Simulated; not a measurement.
**Ionising polonium step by step, Po²¹⁺ to Po⁴¹⁺**

The task here is to estimate one member of a computed series from the others.

Program: a radial shooting solver on a logarithmic mesh, Libxc functionals. Level of theory: Dirac Kohn-Sham, PBE, spin-unpolarised, spherical densities, finite nucleus; open shells fill j = l - 1/2 first. These are calculated values, not measurements, unless marked.

## The system

- element: polonium (Z = 84)
- charges: 21 to 41
- first configuration: [Kr] 4d10 4f14 5s2 5p1
- last configuration: [Kr] 4d7

Set-up of the first run:

The run's settings:

```text
Z 84
configuration [Kr] 4d10 4f14 5s2 5p1
relativity Dirac
functional pbe,pbe
spin unpolarised
j_filling energy
nucleus finite rms 5.5628 fm
c 137.035999084
```

Among the steps run: Po²¹⁺, [Kr] 4d10 4f14 5s2 5p1.

One of the session's tables, all rows but one given; the rest of the session is left out.

Radial moments (bohr):

```
level     <r>  outermost maximum (interpolated)  90 % within  nodes
4p3/2  0.4020                             0.378        0.581      2
4d3/2  0.4026                             0.368        0.597      1
4d5/2  0.4129                             0.377        0.611      1
4f5/2  0.4101                             0.328        0.639      0
4f7/2  0.4151                             0.332        0.646      0
5s1/2       ?                                 ?            ?      ?
5p1/2  0.7676                             0.742         1.08      3
5p3/2  0.8210                             0.799         1.15      3
```

Q: Estimate the row for 5s1/2 from the others.

As computed: <r>: 0.7433; outermost maximum (interpolated): 0.721; 90 % within: 1.04; nodes: 4. In the column «<r>» it lies between 4f7/2 (0.4151) and 5p1/2 (0.7676).

Caveats from the session: Spin polarisation and multiplet splitting are left out, so open shells lie too high by an amount that depends on their filling.

Time and hardware: 21 timed runs behind this took 0.11 to 0.14 s of wall time each (median 0.13 s), on one thread (processor not recorded).
